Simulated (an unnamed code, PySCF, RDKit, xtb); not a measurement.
**C2H6O2Sn: which of the isomers drawn lies lowest?**

A sample of isomers of C2H6O2Sn is drawn. Aim: find which of them has the lowest free energy at 298.15 K, then its properties. The sample is small against all isomers, and the most stable one of this formula need not be in it. One structure proposed beforehand is put among the starts (marked given), to see whether the search confirms or beats it.

Plan: many cheap relaxations first (GFN2-xTB), then density-functional screening, relaxation at PBE0-D4/def2-SVP, vibrations (at GFN2-xTB) and a final energy. The numbers are computed, not measured.

3 further runs of the same task are left out: 3 set aside as unsound or not needed.

## 1. Candidates

Isomers were drawn by moving bonds and hydrogen atoms under normal valences; this is a sample, not all of them. O–O, O–halogen and N–halogen bonds and N–N–N chains are not drawn. 

| label | SMILES | spin |
| --- | --- | --- |
| c136 | CC[O][Sn][OH] | singlet |
| c236 | OC[CH2][Sn][OH] | singlet |
| c313 | OCC[O][SnH] | singlet |
| c352 | C[O][Sn][CH2]O | singlet |
| c483 | C[O][Sn][O]C | singlet |
| c490 | CO[CH2][Sn][OH] | singlet |
| c498 | COC[O][SnH] | singlet |
| c533 | OC(O)[CH2][SnH] | singlet |
| c624 | C[C@H](O)[Sn][OH] | singlet |
| c654 | [CH3][Sn][O]CO | singlet |
| c742 | C[C@H](O)[O][SnH] | singlet |
| c830 | OCO[CH2][SnH] | singlet |

Candidates are built by distance geometry, with a force field where one applies, in up to four conformers (letters a to d).

## 2. Search with GFN2-xTB

All 45 starts are relaxed the same way. One of them, c236b (drawn by moving bonds, embedded by distance geometry and UFF), in full:

Contents of start.xyz:

```xyz
11
c236b
C      0.421581    -1.526188    -2.193709
C      0.606155    -0.030589    -2.394895
O     -0.827622    -1.805132    -1.589643
O     -1.068625     0.626266     0.483467
Sn     0.690364     0.938975    -0.474496
H     -0.825937    -2.838639    -1.535445
H      0.501851    -2.001296    -3.223420
H      1.212146    -1.948960    -1.546844
H     -0.233517     0.364334    -2.989280
H      1.516598     0.175625    -2.915689
H     -1.722356     0.777456    -0.202890
```

The run is started by

```console
$ xtb start.xyz --gfn 2 --opt
```

The log of the run, cut to the lines that bear on the results:

```text
* xtb version 6.7.1
[...]
          :  # basis functions                  32          :
[...]
          :  # electrons                        30          :
[...]
          :  Hamiltonian                  GFN2-xTB          :
[...]
          :  net charge                          0          :
          :  unpaired electrons                  0          :
[...]
   *** convergence criteria satisfied after 16 iterations ***
[...]
   *** GEOMETRY OPTIMIZATION CONVERGED AFTER 35 ITERATIONS ***
[...]
   *** convergence criteria satisfied after 3 iterations ***
[...]
         ::                     SUMMARY                     ::
         :::::::::::::::::::::::::::::::::::::::::::::::::::::
         :: total energy             -17.594114830482 Eh    ::
         :: gradient norm              0.000493503233 Eh/a0 ::
         :: HOMO-LUMO gap              3.442977455407 eV    ::
         ::.................................................::
         :: SCC energy               -17.715507294817 Eh    ::
         :: -> isotropic ES            0.050260720600 Eh    ::
         :: -> anisotropic ES          0.004576396129 Eh    ::
         :: -> anisotropic XC          0.001000130510 Eh    ::
         :: -> dispersion             -0.006548883653 Eh    ::
         :: repulsion energy           0.121392464335 Eh    ::
         :: add. restraining           0.000000000000 Eh    ::
         :: total charge              -0.000000000000 e     ::
         :::::::::::::::::::::::::::::::::::::::::::::::::::::
[...]
        15        2.0000           -0.3547605              -9.6535 (HOMO)
        16                         -0.2282334              -6.2105 (LUMO)
[...]
     #   Z          covCN         q      C6AA      α(0)
     1   6          3.734     0.084    19.273     6.266
     2   6          3.649    -0.185    24.496     7.110
     3   8          1.836    -0.420    21.197     6.217
     4   8          1.570    -0.535    23.708     6.570
     5  50          1.837     0.393   444.271    45.279
     6   1          0.805     0.290     0.751     1.361
     7   1          0.924     0.012     2.853     2.642
     8   1          0.924     0.010     2.897     2.662
     9   1          0.924     0.033     2.542     2.493
    10   1          0.924     0.020     2.736     2.587
    11   1          0.808     0.298     0.726     1.338
[...]
     #   Z sym  total        # sym  WBO       # sym  WBO       # sym  WBO
 ---------------------------------------------------------------------------
     1   6      3.927 --     2      1.022     8      0.983     7      0.975
                             3      0.954
     2   6      3.900 --     1      1.022    10      0.959     9      0.953
                             5      0.917
     3   8      2.093 --     1      0.954     6      0.896     5      0.200
     4   8      2.145 --     5      1.234    11      0.883
     5  50      2.436 --     4      1.234     2      0.917     3      0.200
     6   1      0.916 --     3      0.896
     7   1      1.000 --     1      0.975
     8   1      1.000 --     1      0.983
     9   1      0.999 --     2      0.953
    10   1      1.000 --     2      0.959
    11   1      0.911 --     4      0.883
[...]
molecular dipole:
                 x           y           z       tot (Debye)
 q only:        0.504      -0.613      -0.166
   full:        0.838      -1.205      -0.343       3.832
molecular quadrupole (traceless):
[...]
          | TOTAL ENERGY              -17.594114830482 Eh   |
          | GRADIENT NORM               0.000493503233 Eh/α |
          | HOMO-LUMO GAP               3.442977455407 eV   |
           -------------------------------------------------
[...]
```

## 3. What the search left

45 of the 45 relaxations converged; 2 ended on a minimum already found. 43 distinct structures remain, the lowest 22 here:

| label | start | SMILES after | spin | energy (kcal/mol) |
| --- | --- | --- | --- | --- |
| c136b | drawn | CC[O][Sn][OH] | singlet | 0.0 |
| c136a | drawn | CC[O][Sn][OH] | singlet | 0.3 |
| c483b | drawn | C[O][Sn][O]C | singlet | 13.3 |
| c483c | drawn | C[O][Sn][O]C | singlet | 13.3 |
| c483a | given | C[O][Sn][O]C | singlet | 13.3 |
| c742a | drawn | C[C@H](O)[O][SnH] | singlet | 14.4 |
| c313b | drawn | OCC[O][SnH] | singlet | 21.7 |
| c498a | drawn | COC[O][SnH] | singlet | 21.9 |
| c498b | drawn | COC[O][SnH] | singlet | 22.8 |
| c498d | drawn | COC[O][SnH] | singlet | 23.7 |
| c498c | drawn | COC[O][SnH] | singlet | 24.0 |
| c313a | drawn | OCC[O][SnH] | singlet | 28.5 |
| c236b | drawn | OC[CH2][Sn][OH] | singlet | 30.5 |
| c654d | drawn | [CH3][Sn][O]CO | singlet | 30.8 |
| c236d | drawn | OC[CH2][Sn][OH] | singlet | 30.8 |
| c654b | drawn | [CH3][Sn][O]CO | singlet | 31.1 |
| c654a | drawn | [CH3][Sn][O]CO | singlet | 32.0 |
| c624b | drawn | C[C@H](O)[Sn][OH] | singlet | 34.0 |
| c654c | drawn | [CH3][Sn][O]CO | singlet | 34.3 |
| c624c | drawn | C[C@H](O)[Sn][OH] | singlet | 35.6 |
| c624a | drawn | [CH3][CH]([OH])[Sn][OH] ‡ | singlet | 36.1 |
| c236c | drawn | OC[CH2][Sn][OH] | singlet | 36.3 |

‡ marks the bonded skeleton alone, with all bonds drawn single: no Lewis structure was assigned that passes a check against the bond lengths.

## 4. Single points on the low minima

A choice of the minima (the low ones first, few conformers of a pattern, up to a cap) and the lowest that fell apart get a single point at r2SCAN-D4/def2-SVP on the tight-binding geometry, and one at HF/STO-3G for comparison. The lowest singlets are also tried as triplets at the same geometry (label ending in t). The first, c483a:

Contents of input.yaml:

```yaml
crystal:
  periodic: [false, false, false]
  atoms:
    - {symbol: C, position_ang: [-0.766137, 2.349486, -1.314645]}
    - {symbol: C, position_ang: [0.477204, -2.260519, 1.603482]}
    - {symbol: O, position_ang: [0.120962, 1.262166, -1.378455]}
    - {symbol: O, position_ang: [0.892543, -1.603409, 0.433408]}
    - {symbol: Sn, position_ang: [1.234768, -0.411692, -1.163853]}
    - {symbol: H, position_ang: [-1.443875, 2.249336, -0.464447]}
    - {symbol: H, position_ang: [-1.356807, 2.397524, -2.233011]}
    - {symbol: H, position_ang: [-0.202580, 3.279783, -1.208143]}
    - {symbol: H, position_ang: [0.106824, -3.258372, 1.354789]}
    - {symbol: H, position_ang: [1.321534, -2.358130, 2.290670]}
    - {symbol: H, position_ang: [-0.319235, -1.703175, 2.100806]}
basis:
  gaussian:
    orbitals: def2-SVP
hamiltonian:
  xc: {name: r2SCAN}
  dispersion: d4
scf:
  lower_state_search: "off"
output:
  orbitals: {seedname: orbitals}
```

The run is started by

```console
$ dft run input.yaml --threads 2 --pin off --max-ram 5220MiB --events-out events.jsonl --progress --plain --runs-dir runs
```

The log of the run, cut to the lines that bear on the results:

```text
Warning: RAYON_NUM_THREADS=2 ignored (pool sized by the plan → 2); use --threads N
Functional definition: r2SCAN
  name "r2SCAN"
[...]
1241 factors; their error is unknown
[...]
mean field -12091.19011039 eV, -444.3430408538 hartree, gradient 5.3e-6 eV, S^2 0.000000; 0 other end points of the search recorded, 0 dependent functions left out
reference -12091.19012228 eV, -444.3430412907 hartree; 28, 28 occupied and 84, 84 virtual orbitals, 1241 factors
Total energy: -12091.23962191 eV, -444.3448603686 hartree
Checks for a lower state left out: stability, starts, cluster_reference, orbital_swaps, neighbouring_geometries, increment
```

Wall time 1.8 s (2 threads of Arm Neoverse V2, shared host); peak memory 0.13 GiB.

Relative energies in kcal/mol, each column from its lowest structure that stays in one piece:

| label | SMILES | spin | GFN2-xTB | HF/STO-3G | r2SCAN-D4/def2-SVP |
| --- | --- | --- | --- | --- | --- |
| c136a | CC[O][Sn][OH] | singlet | 0.3 | 0.0 | 0.0 |
| c136b | CC[O][Sn][OH] | singlet | 0.0 | 7.4 | 1.6 |
| c483a | C[O][Sn][O]C | singlet | 13.3 | 34.3 | 23.8 |
| c742a | C[C@H](O)[O][SnH] | singlet | 14.4 | 19.4 | 24.8 |
| c483b | C[O][Sn][O]C | singlet | 13.3 | 39.7 | 25.4 |
| c483c | C[O][Sn][O]C | singlet | 13.3 | 43.7 | 26.6 |
| c313b | OCC[O][SnH] | singlet | 21.7 | 13.5 | 30.2 |
| c498b | COC[O][SnH] | singlet | 22.8 | 9.7 | 36.4 |
| c498a | COC[O][SnH] | singlet | 21.9 | 12.5 | 37.8 |
| c313a | OCC[O][SnH] | singlet | 28.5 | 33.5 | 41.0 |
| c136at | CC[O][Sn][OH] | triplet | – | – | 80.5 |
| c483at | C[O][Sn][O]C | triplet | – | – | 102.6 |

Measured from c136a, GFN2-xTB misplaces c498a by 16 kcal/mol against r2SCAN-D4/def2-SVP, so minima dropped on its energies alone could hide the lowest isomer.

## 5. Refinement at PBE0-D4/def2-SVP

3 candidates are relaxed at PBE0-D4/def2-SVP (chosen among the lowest in one piece). The first, c483a:

input.yaml, as its differences from that of step 4:

```diff
@@ -15,10 +15,5 @@
 basis:
-  gaussian:
-    orbitals: def2-SVP
-hamiltonian:
-  xc: {name: r2SCAN}
-  dispersion: d4
-scf:
-  lower_state_search: "off"
-output:
-  orbitals: {seedname: orbitals}
+  gaussian: {orbitals: def2-SVP}
+hamiltonian: {xc: pbe0, dispersion: d4}
+relax: {f_tol: 0.006}
+scf: {lower_state_search: "off"}
```

The run is started by

```console
$ dft run input.yaml --threads 2 --pin off --max-ram 5220MiB --events-out events.jsonl --progress --plain --runs-dir runs
```

The log of the run, cut to the lines that bear on the results:

```text
Warning: RAYON_NUM_THREADS=2 ignored (pool sized by the plan → 2); use --threads N
[...]
Functional definition: PBE0
  name "PBE0"
[...]
1309 factors; integrals over basis functions are off by at most 2.8e-4 eV
[...]
mean field -12085.55822184 eV, -444.1360727672 hartree, gradient 6.8e-6 eV, S^2 0.000000; 0 other end points of the search recorded, 0 dependent functions left out
[...]
reference -12085.55825117 eV, -444.1360738450 hartree; 28, 28 occupied and 84, 84 virtual orbitals, 1309 factors
relax step   1: F+E_penalty+E_count = -12085.72595997 eV  Δ(F+E_penalty+E_count) = +0.000e0 eV  max|allowed force component| = 1.274e0 eV/Å  Δτ_max = 0.0000 Å  (15 SCF iters, accepted)
[...]
relax step   8: F+E_penalty+E_count = -12086.19418564 eV  Δ(F+E_penalty+E_count) = -1.479e-2 eV  max|allowed force component| = 1.080e-1 eV/Å  Δτ_max = 0.0510 Å  (20 SCF iters, accepted)
[...]
Atom 2 at     0.374585     0.966355    -1.600419 Å, force     0.001071     0.000371    -0.002022 eV/Å
Atom 3 at     1.203099    -1.491326     0.127421 Å, force    -0.000352     0.001352    -0.000981 eV/Å
Atom 4 at     1.671643    -0.551749    -1.571502 Å, force     0.000602    -0.001037     0.000966 eV/Å
Atom 5 at    -1.317737     0.570552    -0.432740 Å, force     0.000802     0.000141    -0.000586 eV/Å
Atom 6 at    -1.360443     2.042622    -1.431867 Å, force     0.000171     0.000068    -0.000364 eV/Å
Atom 7 at    -0.367208     1.999552     0.041868 Å, force     0.000534    -0.000026    -0.000496 eV/Å
Atom 8 at    -0.687375    -1.663164     0.970796 Å, force     0.000250    -0.000001    -0.000099 eV/Å
Atom 9 at     0.690214    -1.824868     2.082718 Å, force     0.000238    -0.000268    -0.000423 eV/Å
Atom 10 at     0.225430    -0.218970     1.472796 Å, force     0.000475    -0.000212    -0.000521 eV/Å
Dipole moment:    -0.030748     0.010365     0.028082 e Å
Checks for a lower state left out: stability, starts, cluster_reference, orbital_swaps, neighbouring_geometries, increment
```

Run time: 63 s. Hardware: 2 threads of Arm Neoverse V2, shared host; peak memory 0.23 GiB.

Energy change by step (eV): 0.0000, -0.1520, -0.2330, -0.2829, -0.3463, -0.4051, -0.4534, -0.4682, -0.4792, -0.4890, -0.4955, -0.4962, -0.4966, -0.4907, -0.4993, -0.5014, -0.5046, -0.5108, -0.5168, -0.5230, -0.5280, -0.5294, -0.5297, -0.5303, -0.5304, -0.5304, -0.5305, -0.5305.

After the run. Bond lengths: C1–O3 1.390 Å, C2–O4 1.390 Å, O3–Sn5 1.997 Å, O4–Sn5 1.997 Å, C1–H6 1.107 Å, C1–H7 1.106 Å, C1–H8 1.107 Å, C2–H9 1.107 Å, C2–H10 1.106 Å, C2–H11 1.107 Å. Some angles: C1–O3–Sn5 136.8°, C2–O4–Sn5 136.6°, O3–Sn5–O4 102.6°, O3–C1–H6 113.5°, O3–C1–H7 109.8°, O3–C1–H8 112.1°, O4–C2–H9 112.1°, O4–C2–H10 109.8°, O4–C2–H11 113.5°, H6–C1–H7 107.1°.

## 6. Ranking at PBE0-D4/def2-SVP

| label | spin | r2SCAN-D4/def2-SVP (kcal/mol) | PBE0-D4/def2-SVP, relaxed (kcal/mol) | time |
| --- | --- | --- | --- | --- |
| c136a | singlet | 0.0 | 0.0 | 22 s |
| c136b | singlet | 1.6 | 1.9 | 22 s |
| c483a | singlet | 23.8 | 16.0 | 63 s |

c136a: Bond lengths: C1–C2 1.519 Å, C2–O3 1.395 Å, O3–Sn5 2.008 Å, O4–Sn5 2.001 Å, C1–H6 1.102 Å, C1–H7 1.101 Å, C1–H8 1.100 Å, C2–H9 1.112 Å, C2–H10 1.106 Å, O4–H11 0.965 Å. Some angles: C1–C2–O3 112.2°, C2–O3–Sn5 127.4°, O3–Sn5–O4 97.5°, C1–C2–H9 109.2°, C1–C2–H10 109.4°, O3–C2–H9 112.0°, O3–C2–H10 108.3°, C2–C1–H6 110.7°, C2–C1–H7 111.5°, C2–C1–H8 110.2°.

c136b: Bond lengths: C1–C2 1.519 Å, C2–O3 1.389 Å, O3–Sn5 1.998 Å, O4–Sn5 2.001 Å, C1–H6 1.101 Å, C1–H7 1.102 Å, C1–H8 1.102 Å, C2–H9 1.109 Å, C2–H10 1.109 Å, O4–H11 0.963 Å. Some angles: C1–C2–O3 115.5°, C2–O3–Sn5 143.4°, O3–Sn5–O4 102.2°, C1–C2–H9 108.7°, C1–C2–H10 108.7°, O3–C2–H9 109.0°, O3–C2–H10 108.9°, C2–C1–H6 110.6°, C2–C1–H7 111.1°, C2–C1–H8 111.1°.

c483a: Bond lengths: C1–O3 1.390 Å, C2–O4 1.390 Å, O3–Sn5 1.997 Å, O4–Sn5 1.997 Å, C1–H6 1.107 Å, C1–H7 1.106 Å, C1–H8 1.107 Å, C2–H9 1.107 Å, C2–H10 1.106 Å, C2–H11 1.107 Å. Some angles: C1–O3–Sn5 136.8°, C2–O4–Sn5 136.6°, O3–Sn5–O4 102.6°, O3–C1–H6 113.5°, O3–C1–H7 109.8°, O3–C1–H8 112.1°, O4–C2–H9 112.1°, O4–C2–H10 109.8°, O4–C2–H11 113.5°, H6–C1–H7 107.1°.

## 7. Are they minima? Harmonic frequencies

The lowest few in one piece go on as finalists. In this search the thermal terms come from GFN2-xTB at its own nearest minimum. The first, c483a:

Contents of start.xyz:

```xyz
11
c483a
C     -0.696886     1.397334    -0.827152
C      0.329878    -1.283339     1.188682
O      0.374585     0.966355    -1.600419
O      1.203099    -1.491326     0.127421
Sn     1.671643    -0.551749    -1.571502
H     -1.317737     0.570552    -0.432740
H     -1.360443     2.042622    -1.431867
H     -0.367208     1.999552     0.041868
H     -0.687375    -1.663164     0.970796
H      0.690214    -1.824868     2.082718
H      0.225430    -0.218970     1.472796
```

The run is started by

```console
$ xtb start.xyz --gfn 2 --ohess tight
```

The log of the run, cut to the lines that bear on the results:

```text
* xtb version 6.7.1
[...]
          :  # basis functions                  32          :
[...]
          :  # electrons                        30          :
[...]
          :  Hamiltonian                  GFN2-xTB          :
[...]
          :  net charge                          0          :
          :  unpaired electrons                  0          :
[...]
   *** convergence criteria satisfied after 13 iterations ***
[...]
   *** GEOMETRY OPTIMIZATION CONVERGED AFTER 37 ITERATIONS ***
[...]
   *** convergence criteria satisfied after 3 iterations ***
[...]
         ::                     SUMMARY                     ::
         :::::::::::::::::::::::::::::::::::::::::::::::::::::
         :: total energy             -17.621472089310 Eh    ::
         :: gradient norm              0.000140895384 Eh/a0 ::
         :: HOMO-LUMO gap              4.180026891688 eV    ::
         ::.................................................::
         :: SCC energy               -17.737587714723 Eh    ::
         :: -> isotropic ES            0.033863937258 Eh    ::
         :: -> anisotropic ES          0.011810654001 Eh    ::
         :: -> anisotropic XC          0.001745191964 Eh    ::
         :: -> dispersion             -0.005481908034 Eh    ::
         :: repulsion energy           0.116115625412 Eh    ::
         :: add. restraining           0.000000000000 Eh    ::
         :: total charge               0.000000000000 e     ::
         :::::::::::::::::::::::::::::::::::::::::::::::::::::
[...]
        15        2.0000           -0.3872802             -10.5384 (HOMO)
        16                         -0.2336670              -6.3584 (LUMO)
[...]
molecular dipole:
                 x           y           z       tot (Debye)
 q only:        0.360      -0.117      -0.338
   full:        0.684      -0.221      -0.640       2.446
molecular quadrupole (traceless):
[...]
          | TOTAL ENERGY              -17.621472089311 Eh   |
          | TOTAL ENTHALPY            -17.533196271394 Eh   |
          | TOTAL FREE ENERGY         -17.577934184574 Eh   |
          | GRADIENT NORM               0.000140907607 Eh/α |
[...]
```

## 8. Thermal terms of the finalists

As xtb prints them, at 298.15 K, with its own treatment of low modes:

| label | SMILES | spin | lowest mode (cm⁻¹) | zero-point (kcal/mol) | G − E (kcal/mol) |
| --- | --- | --- | --- | --- | --- |
| c136a | CC[O][Sn][OH] | singlet | 39 | 49.4 | 28.0 |
| c136b | CC[O][Sn][OH] | singlet | 44 | 49.4 | 28.0 |
| c483a | C[O][Sn][O]C | singlet | 20 | 49.2 | 27.3 |

## 9. Last filter: a higher level

Single points at CCSD(T)/def2-SVP + MP2/def2-TZVPP - MP2/def2-SVP on the refined geometries decide the order.

c136a, CCSD(T)/def2-SVP:

Contents of input.yaml:

```yaml
crystal:
  periodic: [false, false, false]
  atoms:
    - {symbol: C, position_ang: [-2.391516, -0.726211, -0.671187]}
    - {symbol: C, position_ang: [-1.363773, -1.348900, 0.257865]}
    - {symbol: O, position_ang: [-0.779096, -2.490194, -0.291280]}
    - {symbol: O, position_ang: [1.014183, -0.601256, -1.807717]}
    - {symbol: Sn, position_ang: [0.708205, -2.571726, -1.637695]}
    - {symbol: H, position_ang: [-1.912297, -0.368468, -1.597236]}
    - {symbol: H, position_ang: [-2.898321, 0.128837, -0.196556]}
    - {symbol: H, position_ang: [-3.152363, -1.471095, -0.949132]}
    - {symbol: H, position_ang: [-0.604700, -0.582735, 0.530411]}
    - {symbol: H, position_ang: [-1.851497, -1.632170, 1.209522]}
    - {symbol: H, position_ang: [0.471194, -0.026888, -1.254495]}
basis:
  gaussian:
    orbitals: def2-SVP
correlation:
  method: ccsd_t
  frozen_orbitals: {C: 1, H: 0, Sn: 4, O: 1}
```

The run is started by

```console
$ dft run input.yaml --threads 2 --pin off --max-ram 5220MiB --events-out events.jsonl --progress --plain --runs-dir runs
```

The log of the run, cut to the lines that bear on the results:

```text
Warning: RAYON_NUM_THREADS=2 ignored (pool sized by the plan → 2); use --threads N
Functional definition: HF
  name "HF"
[...]
1205 factors; integrals over basis functions are off by at most 1.1e-3 eV
[...]
mean field -12031.67451840 eV, -442.1558831895 hartree, gradient 3.2e-6 eV, S^2 0.000000; 0 other end points of the search recorded, 0 dependent functions left out
8 core orbitals not correlated: weight in the atoms' cores, before any rotation towards them, 1.000 or more for the frozen orbitals, at most 0.000 for the correlated occupied ones
reference -12031.67451840 eV, -442.1558831895 hartree; 20, 20 occupied and 84, 84 virtual orbitals, 1205 factors
second order -20.66569998 eV of doubles, -0.00000000 eV of singles
cycle   1  -21.04540422 eV  change   -3.8e-1 eV  update   1.3e-1
[...]
cycle  10  -21.81790309 eV  change   -2.3e-5 eV  update   4.1e-5
perturbative correction -0.63405961 eV, -0.0233012607 hartree
Total energy: -12054.12648110 eV, -442.9809776002 hartree
```

Wall time 18 s (2 threads of Arm Neoverse V2, shared host); peak memory 0.67 GiB.

(Part 1 of 2 ends here.)
